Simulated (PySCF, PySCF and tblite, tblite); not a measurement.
# C₇H₃NS₂: telling isomers apart by computed NMR

Aim: see whether computed shieldings tell isomers of C₇H₃NS₂ apart.

Programs: PySCF 2.14.0 with density-fitted response routines of our own, and tblite 0.8.0. All values are computed, except where a source is named. Atoms count from 0 throughout.

## 1. The starting structure

13 atoms, charge 0, multiplicity 1; geometry from: MMFF94s geometry. This is the first candidate.

Bonds of the start (Å): C1–C2 1.44, C2–C3 1.39, C2–C9 1.39, C3–H10 1.08, C3–S4 1.75, C5–C9 1.34, C5–S6 1.68, C7–C8 1.38, C7–H11 1.07, C8–C9 1.41, C8–H12 1.09, N0–C1 1.15, S4–C5 1.67, S6–C7 1.74.

## 2. GFN2-xTB relaxation, isomer A, conformer 1

The job: settings as JSON, then the geometry in Å.

```
{"job": {"xc": "GFN2-xTB", "basis": "xTB", "kind": "relax"}, "charge": 0, "multiplicity": 1}
N     -1.911700     2.868600     0.293100
C     -1.584500     1.775700     0.144400
C     -1.150000     0.413300    -0.014400
C     -2.039500    -0.629500    -0.241000
S     -1.215900    -2.161800    -0.394800
C      0.254200    -1.400400    -0.193800
S      1.838700    -1.944700    -0.170100
C      2.415200    -0.324800     0.115300
C      1.377900     0.589700     0.179000
C      0.149300    -0.077000     0.001800
H     -3.121600    -0.611000    -0.302300
H      3.467300    -0.151900     0.210600
H      1.516200     1.654400     0.354500
```

Started as:

```
$ OMP_NUM_THREADS=1 python ens_run.py task.json out
```

This one command runs the whole study; its stages follow in the order run.

Output:

```text
step      E/eV     max force
  0    -703.63210    3.120
  1    -703.85875    1.319
  2    -703.90822    0.553
  3    -703.91381    1.071
  4    -703.91912    0.626
  5    -703.92483    0.290
  6    -703.92897    0.141
  7    -703.93206    0.153
  8    -703.93278    0.088
  9    -703.93312    0.066
 10    -703.93346    0.064
 11    -703.93375    0.064
 12    -703.93389    0.032
 13    -703.93389    0.032
 14    -703.93393    0.057
 15    -703.93399    0.035
 16    -703.93403    0.017
 17    -703.93405    0.015
 18    -703.93408    0.019
 19    -703.93413    0.022
 20    -703.93416    0.015
 21    -703.93418    0.014
 22    -703.93420    0.012
 23    -703.93423    0.015
 24    -703.93425    0.012
 25    -703.93427    0.011
 26    -703.93428    0.012
 27    -703.93431    0.016
 28    -703.93433    0.014
 29    -703.93434    0.009
 30    -703.93435    0.010
 31    -703.93436    0.010
 32    -703.93438    0.012
 33    -703.93438    0.009
 34    -703.93439    0.004
 35    -703.93439    0.003
```

Gain 0.302 eV; displacement 0.04 Å root mean square.

## 3. Shieldings, isomer A, conformer 1: KT2/pcSseg-1 in water

The job: settings as JSON, then the geometry in Å.

```
{"job": {"xc": "KT2", "basis": "pcSseg-1", "solvent": "water", "kind": "nmr", "pop": true}, "charge": 0, "multiplicity": 1}
N     -1.922590     2.838163     0.286912
C     -1.614132     1.742789     0.146592
C     -1.208109     0.408346    -0.022877
C     -2.063296    -0.636642    -0.235863
S     -1.269898    -2.159595    -0.407752
C      0.256948    -1.386171    -0.189137
S      1.883352    -1.947768    -0.161370
C      2.427566    -0.322676     0.116392
C      1.427501     0.587253     0.182787
C      0.156566    -0.016043     0.006967
H     -3.132941    -0.593549    -0.302028
H      3.481385    -0.152579     0.213433
H      1.573261     1.638959     0.348215
```

Output:

```text
coarse grid: 13776 points
cycle   1  E = -1131.5345377925  dE =  1.891e+00  |g| = 5.163e-01  |ddm| = 4.391e+00
cycle   2  E = -1131.3333613400  dE =  2.012e-01  |g| = 1.015e+00  |ddm| = 1.804e+00
cycle   3  E = -1131.5886427952  dE = -2.553e-01  |g| = 2.313e-01  |ddm| = 1.324e+00
cycle   4  E = -1131.5992391636  dE = -1.060e-02  |g| = 9.320e-02  |ddm| = 2.732e-01
cycle   5  E = -1131.6015077765  dE = -2.269e-03  |g| = 2.118e-02  |ddm| = 1.325e-01
cycle   6  E = -1131.6016002836  dE = -9.251e-05  |g| = 1.063e-02  |ddm| = 3.031e-02
cycle   7  E = -1131.6016280857  dE = -2.780e-05  |g| = 2.197e-03  |ddm| = 1.189e-02
cycle   8  E = -1131.6016292413  dE = -1.156e-06  |g| = 6.626e-04  |ddm| = 2.497e-03
final grid: 129056 points
cycle   9  E = -1131.6514120451  dE = -2.528e-04  |g| = 2.541e-02  |ddm| = 1.121e-01
cycle  10  E = -1131.6510336810  dE =  3.784e-04  |g| = 4.331e-02  |ddm| = 7.790e-02
cycle  11  E = -1131.6515444673  dE = -5.108e-04  |g| = 6.838e-03  |ddm| = 6.058e-02
cycle  12  E = -1131.6515549911  dE = -1.052e-05  |g| = 3.198e-03  |ddm| = 9.911e-03
cycle  13  E = -1131.6515573603  dE = -2.369e-06  |g| = 9.613e-04  |ddm| = 3.284e-03
cycle  14  E = -1131.6515575629  dE = -2.027e-07  |g| = 2.710e-04  |ddm| = 9.099e-04
cycle  15  E = -1131.6515575802  dE = -1.727e-08  |g| = 7.112e-05  |ddm| = 3.228e-04
cycle  16  E = -1131.6515575813  dE = -1.060e-09  |g| = 3.428e-05  |ddm| = 9.339e-05
cycle  17  E = -1131.6515575815  dE = -2.733e-10  |g| = 1.179e-05  |ddm| = 4.415e-05
converged SCF energy = -1131.6515575815

GIAO shielding tensors (ppm)
atom      isotropic    diamagn.    paramagn.     s11        s22        s33       span
  0 N      -11.703     345.137    -356.840   -164.895   -103.503    233.290    398.186
  1 C       72.256     258.704    -186.448    -38.444    -27.519    282.731    321.174
  2 C       90.029     254.320    -164.292     28.198     91.850    150.038    121.841
  3 C       44.541     253.185    -208.645    -30.147     37.795    125.974    156.122
  4 S      314.884    1056.526    -741.642    182.687    304.263    457.704    275.017
  5 C       48.679     269.385    -220.706      3.739     37.536    104.762    101.023
  6 S      325.560    1057.638    -732.078    175.064    357.276    444.339    269.275
  7 C       56.241     261.150    -204.908    -14.226     57.950    125.001    139.227
  8 C       71.767     247.243    -175.476     -1.352     57.221    159.431    160.782
  9 C       44.570     251.812    -207.242      5.402     21.769    106.540    101.139
 10 H       23.495      29.336      -5.840     19.853     24.723     25.910      6.056
 11 H       24.052      29.802      -5.750     20.199     24.179     27.778      7.579
 12 H       23.903      31.514      -7.610     19.447     25.261     27.002      7.555
```

Wall time 29 s (1 thread of INTEL XEON PLATINUM 8581C at 2.30GHz, shared host).

This run: HOMO -5.97 eV, LUMO -2.26 eV; dipole 5.00 D.

Orbitals, density, ELF and potential are computed afterwards from the orbital file.

Frontier orbitals at KT2/pcSseg-1, with the share of their density that lies nearest to each atom:

| orbital | energy (eV) | lies on |
| --- | --- | --- |
| HOMO | -5.97 | C7, C8 about 19 % each; S4 20 %; C5 11 % |
| LUMO | -2.26 | C3 29 %; S4 17 %; C2 14 % |

ELF in a plane through or near 13 of the atoms.

Ten even steps from ' ' (0.00) to '@' (1.00):
```
                                                        
                                                        
                                  ..==++++::            
                                ::++%%@@@@##::          
                  **@@@@**    ..--**####@@%%==          
                ..@@@@@@@@..  ..++##**##**##==          
                  %%@@@@@@::  ..****==%%##==::          
        ==%%##....++%%%%**..  ..**::##**##--..          
      --@@@@@@##++%%::++%%**==++**@@%%++==..            
      --@@@@@@++********%%--==%%++--++..                
        ==####++::++::::====--##--####----::            
            ..**%%##--==**%%++  ====--##@@@@@@..        
          ..====******%%====**--####::%%@@@@@@::        
          ::##**++++++%%==##%%::--%%**++%%@@##          
          ::##@@@@##++::::++--**##====                  
          ..++%%%%**::    ==**--::##++..                
              ::::..      --##@@@@%%++..                
                          ..--++**==..                  
                              ....                      
                                                        
```
The map spans 12.1 Å across and 10.1 Å up, centred on the molecule. Atoms in the plane (x, y in Å): N0 (2.4, 2.5), C1 (1.9, 1.4), C2 (1.3, 0.2), C3 (1.9, -1.0), S4 (0.9, -2.4), C5 (-0.5, -1.3), S6 (-2.2, -1.6), C7 (-2.4, 0.1), C8 (-1.3, 0.8), C9 (-0.2, 0.0), H10 (3.0, -1.2), H11 (-3.5, 0.5), H12 (-1.3, 1.9).

log10 of the density (e/Å³) in the same plane.

Ten even steps from '0' (-4.0) to '9' (2.0):
```
0000000000000000000000000000
0000000000000000112221000000
0000000000000001233433200000
0000000011221112345554320000
0000000123443223456765421000
0000011234554334567975421000
0001223345665434567765321000
0002344456666545678654320000
0012456666886666676653210000
0013456797667877986543210000
0012355676666876776554320000
0001235666666765678665421000
0001235688669866667665421000
0001235688666666666554320000
0001234566555669965433210000
0000233455444567765432100000
0000022333333455554320000000
0000001122112334433210000000
0000000000001223322100000000
0000000000000111110000000000
```
The map spans 12.1 Å across and 10.1 Å up, centred on the molecule. Atoms in the plane (x, y in Å): N0 (2.4, 2.5), C1 (1.9, 1.4), C2 (1.3, 0.2), C3 (1.9, -1.0), S4 (0.9, -2.4), C5 (-0.5, -1.3), S6 (-2.2, -1.6), C7 (-2.4, 0.1), C8 (-1.3, 0.8), C9 (-0.2, 0.0), H10 (3.0, -1.2), H11 (-3.5, 0.5), H12 (-1.3, 1.9).

On the surface of density 0.002 e/bohr³ the electrostatic potential runs from -2.04 V near N0 to 1.80 V near H10.

## 4. Single-point energy, isomer A, conformer 1: PBE0/def2-SVP in water

Changed since step 3:

```diff
@@ -1,2 +1,2 @@
-{"job": {"xc": "KT2", "basis": "pcSseg-1", "solvent": "water", "kind": "nmr", "pop": true}, "charge": 0, "multiplicity": 1}
+{"job": {"xc": "PBE0", "basis": "def2-SVP", "solvent": "water", "kind": "sp"}, "charge": 0, "multiplicity": 1}
 N     -1.922590     2.838163     0.286912
```

Output:

```text
coarse grid: 13776 points
cycle   1  E = -1118.3603325025  dE =  2.118e+00  |g| = 4.250e-01  |ddm| = 5.161e+00
cycle   2  E = -1118.2765262819  dE =  8.381e-02  |g| = 7.452e-01  |ddm| = 1.141e+00
cycle   3  E = -1118.4056325506  dE = -1.291e-01  |g| = 9.455e-02  |ddm| = 6.737e-01
cycle   4  E = -1118.4071211697  dE = -1.489e-03  |g| = 5.475e-02  |ddm| = 1.617e-01
cycle   5  E = -1118.4079153997  dE = -7.942e-04  |g| = 1.138e-02  |ddm| = 7.702e-02
cycle   6  E = -1118.4079449442  dE = -2.954e-05  |g| = 3.552e-03  |ddm| = 1.524e-02
cycle   7  E = -1118.4079480594  dE = -3.115e-06  |g| = 7.389e-04  |ddm| = 4.602e-03
final grid: 129056 points
cycle   8  E = -1118.5252893508  dE = -1.370e-05  |g| = 9.961e-03  |ddm| = 4.419e-02
cycle   9  E = -1118.5252631816  dE =  2.617e-05  |g| = 1.381e-02  |ddm| = 3.077e-02
cycle  10  E = -1118.5253169776  dE = -5.380e-05  |g| = 1.347e-03  |ddm| = 1.924e-02
cycle  11  E = -1118.5253173974  dE = -4.198e-07  |g| = 3.897e-04  |ddm| = 1.745e-03
cycle  12  E = -1118.5253174295  dE = -3.214e-08  |g| = 1.228e-04  |ddm| = 4.057e-04
cycle  13  E = -1118.5253174326  dE = -3.086e-09  |g| = 4.385e-05  |ddm| = 1.437e-04
cycle  14  E = -1118.5253174331  dE = -4.411e-10  |g| = 1.406e-05  |ddm| = 5.637e-05
converged SCF energy = -1118.5253174331
```

It took 9.3 s on 1 thread of INTEL XEON PLATINUM 8581C at 2.30GHz, shared host.

In short: HOMO -6.87 eV, LUMO -1.34 eV; dipole 4.56 D.

## 5. The ensemble, isomer A: properties at KT2/pcSseg-1 in water

The job: settings as JSON, then the geometry in Å.

```
{"job": {"study": "conf", "smiles": "N#Cc1csc2sccc12", "search": {"seed": 3639, "n_embed": 45, "ff_keep": 10, "window": 2.5, "nmax": 4, "temps": [250, 298.15, 350], "t_ref": 298.15, "order": 0.0005}, "level": {"nmr": {"xc": "KT2", "basis": "pcSseg-1", "solvent": "water"}, "sp": {"xc": "PBE0", "basis": "def2-SVP", "solvent": "water"}}, "kind": "conf"}, "charge": 0, "multiplicity": 1}
N     -1.922590     2.838163     0.286912
C     -1.614132     1.742789     0.146592
C     -1.208109     0.408346    -0.022877
C     -2.063296    -0.636642    -0.235863
S     -1.269898    -2.159595    -0.407752
C      0.256948    -1.386171    -0.189137
S      1.883352    -1.947768    -0.161370
C      2.427566    -0.322676     0.116392
C      1.427501     0.587253     0.182787
C      0.156566    -0.016043     0.006967
H     -3.132941    -0.593549    -0.302028
H      3.481385    -0.152579     0.213433
H      1.573261     1.638959     0.348215
```

Output:

```text
conformer  sym    E(xTB)   E(DFT)   G(298.15 K)  weight  dipole/D
    1     Cs      0.000    0.000    0.000   1.0000    4.558

mean shielding (ppm) by class
class atoms           250 K   298.15 K      350 K
  0 N  0            -11.703    -11.703    -11.703
  1 C  1             72.256     72.256     72.256
  2 C  2             90.029     90.029     90.029
  3 C  3             44.541     44.541     44.541
  4 S  4            314.884    314.884    314.884
  5 C  5             48.679     48.679     48.679
  6 S  6             325.56     325.56     325.56
  7 C  7             56.241     56.241     56.241
  8 C  8             71.767     71.767     71.767
  9 C  9              44.57      44.57      44.57
 10 H  10            23.495     23.495     23.495
 11 H  11            24.052     24.052     24.052
 12 H  12            23.903     23.903     23.903
```

The search (ETKDG and KDG, MMFF94s, GFN2-xTB) embedded 45 structures, kept 1 distinct ones after the force field and 1 after xTB; 1 was carried on (window 2.5 kcal/mol at the search's own energies). Energies: PBE0/def2-SVP in water with D3(BJ).

The conformers at 298 K:

| no. | group | mirror pair | ΔE xTB | ΔE DFT | ΔG | weight (%) | μ (D) | A, B, C (GHz) |
| --- | --- | --- | --- | --- | --- | --- | --- | --- |
| 1 | Cs | no | 0.00 | 0.00 | 0.00 | 100.0 | 4.56 | 1.71, 0.90, 0.59 |

Energies in kcal/mol. ΔG holds xTB vibrations and rotation, symmetry numbers and mirror pairs.

Shifts against references run at the same level (¹³C TMS 186.5, ¹H TMS 31.60 ppm of shielding), by class of atoms, at 298 K:

| atoms | environment | average |
| --- | --- | --- |
| C3 | aromatic CH next to the ring sulfur | 141.9 |
| C9 | ring-fusion aromatic carbon | 141.9 |
| C5 | ring-fusion aromatic carbon | 137.8 |
| C7 | aromatic CH next to the ring sulfur | 130.2 |
| C8 | aromatic CH | 114.7 |
| C1 | nitrile carbon | 114.2 |
| C2 | substituted aromatic carbon | 96.5 |
| H10 | hydrogen on an aromatic CH next to the ring sulfur | 8.10 |
| H12 | hydrogen on an aromatic CH | 7.69 |
| H11 | hydrogen on an aromatic CH next to the ring sulfur | 7.54 |
| N0 | nitrile nitrogen | -11.7 (σ) |
| S4 | aromatic ring sulfur | 315 (σ) |
| S6 | aromatic ring sulfur | 326 (σ) |

Effective distances for nuclear Overhauser effects, ⟨r⁻⁶⟩^(−1/6) over all pairs of two classes (Å): H11···H12 2.62.

## 6. GFN2-xTB relaxation, isomer B, conformer 1

The job: settings as JSON, then the geometry in Å.

```
{"job": {"xc": "GFN2-xTB", "basis": "xTB", "kind": "relax"}, "charge": 0, "multiplicity": 1}
N      4.378900    -0.043700     0.594300
C      3.227800     0.123600     0.420500
C      1.838100     0.289200     0.236300
C      0.869400    -0.696500     0.378100
C     -0.393100    -0.169000     0.118200
C     -1.651900    -0.784800     0.131500
C     -2.611800     0.155400    -0.216600
S     -1.923100     1.723100    -0.539400
C     -0.393200     1.126500    -0.224100
S      1.122300     1.810400    -0.231600
H      1.087500    -1.726700     0.672900
H     -1.868100    -1.819400     0.379000
H     -3.687100     0.012400    -0.282400
```

Output:

```text
step      E/eV     max force
  0    -703.58070    3.359
  1    -703.62943    9.256
  2    -703.81107    3.097
  3    -703.89533    1.200
  4    -703.91298    0.254
  5    -703.91598    0.194
  6    -703.91925    0.178
  7    -703.92245    0.128
  8    -703.92421    0.125
  9    -703.92569    0.101
 10    -703.92676    0.106
 11    -703.92772    0.083
 12    -703.92834    0.056
 13    -703.92870    0.043
 14    -703.92896    0.041
 15    -703.92922    0.041
 16    -703.92944    0.036
 17    -703.92944    0.036
 18    -703.92950    0.039
 19    -703.92951    0.114
 20    -703.92959    0.028
 21    -703.92962    0.028
 22    -703.92969    0.028
 23    -703.92984    0.033
 24    -703.92993    0.028
 25    -703.93001    0.021
 26    -703.93008    0.021
 27    -703.93013    0.020
 28    -703.93017    0.021
 29    -703.93020    0.017
 30    -703.93023    0.014
 31    -703.93026    0.013
 32    -703.93027    0.008
 33    -703.93028    0.005
 34    -703.93028    0.005
 35    -703.93028    0.003
```

Relaxing gained 0.350 eV and moved the atoms by 0.05 Å on average (rms).

[end of part 1 of 3]

Hardware for the timed runs behind this: one thread of Intel Xeon Platinum 8581C. The machines were shared with other jobs.
